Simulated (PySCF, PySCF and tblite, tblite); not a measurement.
# C6H13N: a path driven as ring inversion, and NMR exchange, part 2 of 2

PySCF and tblite. Atoms count from 0. The steps go on from the part before.

### Step 9. Kinetics and line shapes

What the job is given:

```
{"job": {"smiles": "CC1(C)CCNC1", "charge": 0, "mult": 1, "motion": "ring", "what": "5-membered ring", "atoms": [1, 3, 4, 5, 6], "ring": [1, 3, 4, 5, 6], "study": "path", "level": {"kind": "nmr", "xc": "CAM-B3LYP", "basis": "pcSseg-1"}, "fields": [100, 400, 900], "first": 5, "seed": 617, "kind": "path"}, "charge": 0, "multiplicity": 1}
C      1.362205    -1.143590     0.373656
C      0.474902     0.023565    -0.060789
C      1.319685     1.064858    -0.790795
C     -0.703272    -0.471487    -0.931993
C     -1.961931     0.010623    -0.186292
N     -1.589510     0.110760     1.215681
C     -0.240361     0.649175     1.170601
H      0.791083    -1.871598     0.947545
H      1.783203    -1.646480    -0.495164
H      2.183289    -0.787533     0.993050
H      2.075370     1.474626    -0.123418
H      1.823701     0.616038    -1.644502
H      0.696758     1.882135    -1.147744
H     -0.699498    -1.560614    -0.995773
H     -0.657776    -0.073394    -1.943812
H     -2.819453    -0.648540    -0.317634
H     -2.238034     1.014264    -0.523849
H     -1.565974    -0.821745     1.620910
H      0.286148     0.457744     2.104798
H     -0.325682     1.731872     1.036790
```

Output:

```text
stationary points (kcal/mol above the start)
  n  kind          group   xTB      DFT    lowest mode
  0  minimum      C1       0.00     0.00      52.1
  1  saddle       C1       1.99     0.46     -81.0
  2  minimum      C1       1.16    -0.62      29.5

GFN2-xTB energies: T/K, barrier G, reaction G (kcal/mol), k forward, k back (1/s)
 150.00     1.53     0.73   1.86e+10   2.13e+11
 200.00     1.58     0.69   7.77e+10   4.46e+11
 250.00     1.64     0.66    1.9e+11    7.2e+11
 298.15     1.71     0.63   3.47e+11      1e+12
 350.00     1.79     0.59   5.59e+11   1.31e+12
 400.00     1.87     0.56   7.95e+11   1.61e+12
 500.00     2.05     0.50   1.33e+12   2.19e+12

CAM-B3LYP/pcSseg-1 + D3(BJ) energies: T/K, barrier G, reaction G (kcal/mol), k forward, k back (1/s)
 150.00    -0.01    -1.05   3.23e+12   9.42e+10
 200.00     0.05    -1.09   3.72e+12   2.42e+11
 250.00     0.11    -1.12    4.2e+12   4.41e+11
 298.15     0.17    -1.15   4.64e+12   6.64e+11
 350.00     0.25    -1.19   5.09e+12   9.24e+11
 400.00     0.33    -1.22    5.5e+12   1.18e+12
 500.00     0.51    -1.28   6.25e+12   1.71e+12
```

Barriers by level (kcal/mol; entropies in cal/(mol K)). Zero-point and thermal terms come from xTB in every row. ΔG‡ leaves symmetry out; the rate counts one path; effective ΔG‡, where given, is the barrier that would give that rate by Eyring's equation alone:

```csv
level,ΔE‡,with zero-point,ΔH‡,ΔS‡,ΔG‡ (298 K),ΔE of reaction,k at 298 K (1/s),effective ΔG‡
GFN2-xTB,1.99,1.39,1.04,-2.2,1.71,1.16,3.5e+11,1.71
CAM-B3LYP/pcSseg-1 + D3(BJ),0.45,-0.15,-0.50,-2.2,0.17,-0.62,–,–
```

Where the barrier is not positive, the rates in the log have no meaning.

### Step 10. Shieldings, start: CAM-B3LYP/pcSseg-1 in acetone

What the job is given:

```
{"job": {"kind": "nmr", "xc": "CAM-B3LYP", "basis": "pcSseg-1", "solvent": "acetone", "pop": false}, "charge": 0, "multiplicity": 1}
C      1.362205    -1.143590     0.373656
C      0.474902     0.023565    -0.060789
C      1.319685     1.064858    -0.790795
C     -0.703272    -0.471487    -0.931993
C     -1.961931     0.010623    -0.186292
N     -1.589510     0.110760     1.215681
C     -0.240361     0.649175     1.170601
H      0.791083    -1.871598     0.947545
H      1.783203    -1.646480    -0.495164
H      2.183289    -0.787533     0.993050
H      2.075370     1.474626    -0.123418
H      1.823701     0.616038    -1.644502
H      0.696758     1.882135    -1.147744
H     -0.699498    -1.560614    -0.995773
H     -0.657776    -0.073394    -1.943812
H     -2.819453    -0.648540    -0.317634
H     -2.238034     1.014264    -0.523849
H     -1.565974    -0.821745     1.620910
H      0.286148     0.457744     2.104798
H     -0.325682     1.731872     1.036790
```

Output:

```text
coarse grid: 15640 points
cycle   1  E = -290.9176122175  dE =  9.802e-01  |g| = 3.704e-01  |ddm| = 3.789e+00
cycle   2  E = -290.9341959666  dE = -1.658e-02  |g| = 2.970e-01  |ddm| = 5.602e-01
cycle   3  E = -290.9537253759  dE = -1.953e-02  |g| = 4.361e-02  |ddm| = 2.520e-01
cycle   4  E = -290.9540605307  dE = -3.352e-04  |g| = 1.830e-02  |ddm| = 4.101e-02
cycle   5  E = -290.9541281382  dE = -6.761e-05  |g| = 4.692e-03  |ddm| = 1.756e-02
cycle   6  E = -290.9541330124  dE = -4.874e-06  |g| = 6.664e-04  |ddm| = 4.707e-03
final grid: 148080 points
cycle   7  E = -291.0143671973  dE = -4.309e-05  |g| = 4.937e-03  |ddm| = 2.120e-02
cycle   8  E = -291.0143685143  dE = -1.317e-06  |g| = 4.518e-03  |ddm| = 8.647e-03
cycle   9  E = -291.0143735516  dE = -5.037e-06  |g| = 2.566e-04  |ddm| = 3.895e-03
cycle  10  E = -291.0143735635  dE = -1.191e-08  |g| = 1.647e-04  |ddm| = 4.295e-04
cycle  11  E = -291.0143735698  dE = -6.269e-09  |g| = 2.213e-05  |ddm| = 1.366e-04
cycle  12  E = -291.0143735699  dE = -1.311e-10  |g| = 5.847e-06  |ddm| = 3.365e-05
converged SCF energy = -291.0143735699

GIAO shielding tensors (ppm)
atom      isotropic    diamagn.    paramagn.     s11        s22        s33       span
  0 C      152.736     246.222     -93.486    131.098    144.989    182.120     51.021
  1 C      143.860     246.489    -102.628    113.776    158.236    159.569     45.793
  2 C      154.672     245.550     -90.878    139.282    143.011    181.723     42.441
  3 C      138.374     248.655    -110.282    111.292    135.711    168.118     56.826
  4 C      131.916     246.934    -115.018     89.822    136.486    169.441     79.619
  5 N      207.375     324.223    -116.848    162.146    225.535    234.443     72.298
  6 C      117.659     246.827    -129.168     81.671    122.432    148.873     67.202
  7 H       30.635      31.780      -1.145     26.537     29.137     36.230      9.693
  8 H       30.702      31.092      -0.390     26.780     28.407     36.920     10.139
  9 H       30.828      31.139      -0.311     26.934     28.026     37.523     10.589
 10 H       30.754      30.768      -0.014     26.727     28.300     37.236     10.509
 11 H       30.514      30.786      -0.272     26.683     27.934     36.924     10.241
 12 H       30.680      31.245      -0.565     26.452     28.916     36.671     10.219
 13 H       30.390      32.809      -2.419     25.712     29.821     35.636      9.923
 14 H       30.293      32.457      -2.164     26.252     29.168     35.459      9.207
 15 H       28.592      29.374      -0.782     23.770     26.567     35.438     11.669
 16 H       28.993      30.463      -1.470     23.596     27.572     35.812     12.216
 17 H       30.208      34.191      -3.983     23.601     27.471     39.552     15.950
 18 H       29.018      31.860      -2.842     25.049     28.455     33.552      8.503
 19 H       29.283      32.039      -2.757     23.535     29.805     34.509     10.973
```

Wall time 36 s (1 thread of Arm Neoverse V1, shared host); peak memory 1.1 GiB.

Key values: HOMO -7.91 eV, LUMO 2.34 eV; dipole 1.71 D.

### Step 11. Single-point energy, saddle of leg 1: CAM-B3LYP/pcSseg-1 in acetone

What the job is given:

```
{"job": {"kind": "sp", "xc": "CAM-B3LYP", "basis": "pcSseg-1", "solvent": "acetone", "pop": false}, "charge": 0, "multiplicity": 1}
C      1.117552    -1.211884     0.316644
C      0.476372     0.105228    -0.125412
C      1.532549     0.985974    -0.786138
C     -0.721193    -0.154666    -1.051140
C     -1.866097    -0.446944    -0.085504
N     -1.612310     0.422083     1.058025
C     -0.201832     0.808391     1.067432
H      0.393271    -1.853554     0.812474
H      1.517270    -1.746651    -0.542885
H      1.934847    -1.020509     1.009457
H      2.337743     1.202572    -0.087114
H      1.955854     0.481420    -1.652173
H      1.099138     1.927986    -1.114256
H     -0.546112    -0.975288    -1.744336
H     -0.942914     0.747754    -1.621038
H     -1.875737    -1.513681     0.183717
H     -2.842378    -0.203296    -0.515230
H     -1.896317    -0.012469     1.926491
H      0.289682     0.560831     2.012301
H     -0.149389     1.896704     0.938685
```

Output:

```text
coarse grid: 15640 points
cycle   1  E = -290.9160569793  dE =  9.909e-01  |g| = 3.750e-01  |ddm| = 3.783e+00
cycle   2  E = -290.9312424747  dE = -1.519e-02  |g| = 3.124e-01  |ddm| = 5.687e-01
cycle   3  E = -290.9526329622  dE = -2.139e-02  |g| = 4.371e-02  |ddm| = 2.578e-01
cycle   4  E = -290.9529657949  dE = -3.328e-04  |g| = 1.898e-02  |ddm| = 4.439e-02
cycle   5  E = -290.9530403693  dE = -7.457e-05  |g| = 4.147e-03  |ddm| = 1.701e-02
cycle   6  E = -290.9530443523  dE = -3.983e-06  |g| = 6.540e-04  |ddm| = 4.906e-03
final grid: 148080 points
cycle   7  E = -291.0127405500  dE = -4.285e-05  |g| = 5.059e-03  |ddm| = 2.415e-02
cycle   8  E = -291.0127418014  dE = -1.251e-06  |g| = 4.675e-03  |ddm| = 9.009e-03
cycle   9  E = -291.0127471833  dE = -5.382e-06  |g| = 2.749e-04  |ddm| = 4.086e-03
cycle  10  E = -291.0127471972  dE = -1.389e-08  |g| = 1.665e-04  |ddm| = 4.520e-04
cycle  11  E = -291.0127472036  dE = -6.410e-09  |g| = 2.166e-05  |ddm| = 1.446e-04
cycle  12  E = -291.0127472038  dE = -1.424e-10  |g| = 4.275e-06  |ddm| = 3.862e-05
converged SCF energy = -291.0127472038
```

Run time: 17 s. Hardware: 1 thread of Arm Neoverse V1, shared host; peak memory 0.78 GiB.

Key values: HOMO -7.48 eV, LUMO 2.27 eV; dipole 1.64 D.

### Step 12. Shieldings, end: CAM-B3LYP/pcSseg-1 in acetone

What the job is given:

```
{"job": {"kind": "nmr", "xc": "CAM-B3LYP", "basis": "pcSseg-1", "solvent": "acetone", "pop": false}, "charge": 0, "multiplicity": 1}
C      1.490417    -1.178439     0.213845
C      0.505401    -0.046830    -0.065683
C      1.227031     1.116210    -0.745677
C     -0.690110    -0.515327    -0.930840
C     -1.941596    -0.137829    -0.127989
N     -1.468746     0.908041     0.759803
C     -0.174564     0.449273     1.224253
H      0.987414    -2.025832     0.675462
H      1.952389    -1.514241    -0.712070
H      2.275948    -0.838552     0.885875
H      2.057180     1.461088    -0.132546
H      1.619953     0.808956    -1.712777
H      0.535130     1.941442    -0.890949
H     -0.652951    -1.587503    -1.118031
H     -0.684214    -0.002910    -1.891104
H     -2.316061    -1.019278     0.421244
H     -2.749021     0.243407    -0.755943
H     -2.113828     1.091577     1.521035
H     -0.251992    -0.380324     1.948895
H      0.368992     1.270353     1.693945
```

Output:

```text
coarse grid: 15640 points
cycle   1  E = -290.9163942519  dE =  1.001e+00  |g| = 3.743e-01  |ddm| = 3.807e+00
cycle   2  E = -290.9311958142  dE = -1.480e-02  |g| = 3.145e-01  |ddm| = 5.828e-01
cycle   3  E = -290.9530952437  dE = -2.190e-02  |g| = 4.430e-02  |ddm| = 2.707e-01
cycle   4  E = -290.9534347450  dE = -3.395e-04  |g| = 2.021e-02  |ddm| = 4.531e-02
cycle   5  E = -290.9535197218  dE = -8.498e-05  |g| = 3.882e-03  |ddm| = 1.722e-02
cycle   6  E = -290.9535232835  dE = -3.562e-06  |g| = 6.428e-04  |ddm| = 4.544e-03
final grid: 148080 points
cycle   7  E = -291.0139664096  dE = -4.147e-05  |g| = 4.960e-03  |ddm| = 2.124e-02
cycle   8  E = -291.0139675509  dE = -1.141e-06  |g| = 4.632e-03  |ddm| = 8.772e-03
cycle   9  E = -291.0139728140  dE = -5.263e-06  |g| = 2.950e-04  |ddm| = 4.020e-03
cycle  10  E = -291.0139728289  dE = -1.492e-08  |g| = 1.803e-04  |ddm| = 4.371e-04
cycle  11  E = -291.0139728362  dE = -7.283e-09  |g| = 2.673e-05  |ddm| = 1.638e-04
cycle  12  E = -291.0139728364  dE = -1.671e-10  |g| = 9.198e-06  |ddm| = 3.755e-05
converged SCF energy = -291.0139728364

GIAO shielding tensors (ppm)
atom      isotropic    diamagn.    paramagn.     s11        s22        s33       span
  0 C      155.132     245.055     -89.922    136.174    146.445    182.778     46.604
  1 C      145.218     245.124     -99.906    121.209    156.218    158.227     37.018
  2 C      151.962     245.846     -93.884    126.118    146.013    183.755     57.637
  3 C      142.923     247.792    -104.869    118.025    136.254    174.490     56.465
  4 C      133.844     245.553    -111.708    104.336    126.288    170.909     66.573
  5 N      212.873     320.404    -107.531    152.630    210.284    275.704    123.074
  6 C      119.532     247.014    -127.482     97.000    118.088    143.508     46.508
  7 H       30.759      30.885      -0.126     26.547     28.837     36.892     10.345
  8 H       30.546      30.425       0.121     26.812     28.088     36.738      9.926
  9 H       30.738      30.391       0.347     26.657     28.227     37.330     10.672
 10 H       30.848      30.769       0.079     26.932     27.981     37.633     10.701
 11 H       30.813      30.800       0.013     27.066     28.468     36.906      9.840
 12 H       30.218      30.958      -0.740     25.715     29.305     35.635      9.920
 13 H       30.338      31.943      -1.605     26.159     29.264     35.590      9.432
 14 H       30.210      31.965      -1.755     25.684     29.391     35.554      9.870
 15 H       28.778      30.173      -1.395     23.429     27.341     35.564     12.134
 16 H       28.445      28.912      -0.467     24.149     25.855     35.332     11.183
 17 H       30.895      31.234      -0.339     21.677     28.341     42.668     20.991
 18 H       29.143      32.251      -3.108     23.878     29.306     34.246     10.367
 19 H       28.970      31.756      -2.785     25.702     27.499     33.709      8.006
```

Run time: 35 s. Hardware: 1 thread of Arm Neoverse V1, shared host; peak memory 1.1 GiB.

This run: HOMO -7.76 eV, LUMO 2.37 eV; dipole 1.38 D.

### Step 13. Second level: CAM-B3LYP/pcSseg-1 + D3(BJ), IEF-PCM acetone

The job, as its differences from that of step 9:

```diff
@@ -1,2 +1,2 @@
-{"job": {"smiles": "CC1(C)CCNC1", "charge": 0, "mult": 1, "motion": "ring", "what": "5-membered ring", "atoms": [1, 3, 4, 5, 6], "ring": [1, 3, 4, 5, 6], "study": "path", "level": {"kind": "nmr", "xc": "CAM-B3LYP", "basis": "pcSseg-1"}, "fields": [100, 400, 900], "first": 5, "seed": 617, "kind": "path"}, "charge": 0, "multiplicity": 1}
+{"job": {"smiles": "CC1(C)CCNC1", "charge": 0, "mult": 1, "motion": "ring", "what": "5-membered ring", "atoms": [1, 3, 4, 5, 6], "ring": [1, 3, 4, 5, 6], "study": "path", "level": {"kind": "nmr", "xc": "CAM-B3LYP", "basis": "pcSseg-1", "wide": true, "solvent": "acetone"}, "fields": [100, 400, 900], "first": 5, "seed": 617, "kind": "pathvar"}, "charge": 0, "multiplicity": 1}
 C      1.362205    -1.143590     0.373656
```

Output:

```text
stationary points (kcal/mol above the start)
  n  kind          group   xTB      DFT    lowest mode
  0  minimum      C1       0.00     0.00      52.1
  1  saddle       C1       1.99     1.03     -81.0
  2  minimum      C1       1.16     0.32      29.5

GFN2-xTB energies: T/K, barrier G, reaction G (kcal/mol), k forward, k back (1/s)
 150.00     1.53     0.73   1.86e+10   2.13e+11
 200.00     1.58     0.69   7.77e+10   4.46e+11
 250.00     1.64     0.66    1.9e+11    7.2e+11
 298.15     1.71     0.63   3.47e+11      1e+12
 350.00     1.79     0.59   5.59e+11   1.31e+12
 400.00     1.87     0.56   7.95e+11   1.61e+12
 500.00     2.05     0.50   1.33e+12   2.19e+12

CAM-B3LYP/pcSseg-1 + D3(BJ) energies: T/K, barrier G, reaction G (kcal/mol), k forward, k back (1/s)
 150.00    -0.01    -1.05   3.23e+12   9.42e+10
 200.00     0.05    -1.09   3.72e+12   2.42e+11
 250.00     0.11    -1.12    4.2e+12   4.41e+11
 298.15     0.17    -1.15   4.64e+12   6.64e+11
 350.00     0.25    -1.19   5.09e+12   9.24e+11
 400.00     0.33    -1.22    5.5e+12   1.18e+12
 500.00     0.51    -1.28   6.25e+12   1.71e+12

CAM-B3LYP/pcSseg-1 + D3(BJ), IEF-PCM acetone energies: T/K, barrier G, reaction G (kcal/mol), k forward, k back (1/s)
 150.00     0.56    -0.11    4.7e+11   3.22e+11
 200.00     0.62    -0.15   8.75e+11   6.08e+11
 250.00     0.68    -0.18   1.32e+12   9.22e+11
 298.15     0.75    -0.21   1.76e+12   1.23e+12
 350.00     0.82    -0.25   2.23e+12   1.56e+12
 400.00     0.91    -0.28   2.67e+12   1.88e+12
 500.00     1.08    -0.34    3.5e+12   2.48e+12
```

Barriers by level (kcal/mol; entropies in cal/(mol K)). Zero-point and thermal terms come from xTB in every row. ΔG‡ leaves symmetry out; the rate counts one path; effective ΔG‡, where given, is the barrier that would give that rate by Eyring's equation alone:

```csv
level,ΔE‡,with zero-point,ΔH‡,ΔS‡,ΔG‡ (298 K),ΔE of reaction,k at 298 K (1/s),effective ΔG‡
GFN2-xTB,1.99,1.39,1.04,-2.2,1.71,1.16,3.5e+11,1.71
CAM-B3LYP/pcSseg-1 + D3(BJ),0.45,-0.15,-0.50,-2.2,0.17,-0.62,–,–
"CAM-B3LYP/pcSseg-1 + D3(BJ), IEF-PCM acetone",1.03,0.43,0.08,-2.2,0.75,0.32,1.8e+12,0.75
```

Where the barrier is not positive, the rates in the log have no meaning.

### Step 14. Results

This closing draws on all 2 parts.

| quantity | value |
| --- | --- |
| barrier (GFN2-xTB) | ΔE‡ 2.0 kcal/mol |
| xTB's saddle at CAM-B3LYP/pcSseg-1 + D3(BJ) | 0.5 kcal/mol from the start, -0.1 with zero-point energy |

In words: On the xTB geometries CAM-B3LYP/pcSseg-1 + D3(BJ) finds no proper saddle: the small barrier vanishes once zero-point energy is added. No rate or coalescence follows from it. CAM-B3LYP/pcSseg-1 + D3(BJ), IEF-PCM acetone moves the barrier from 0.5 to 1.0 kcal/mol.
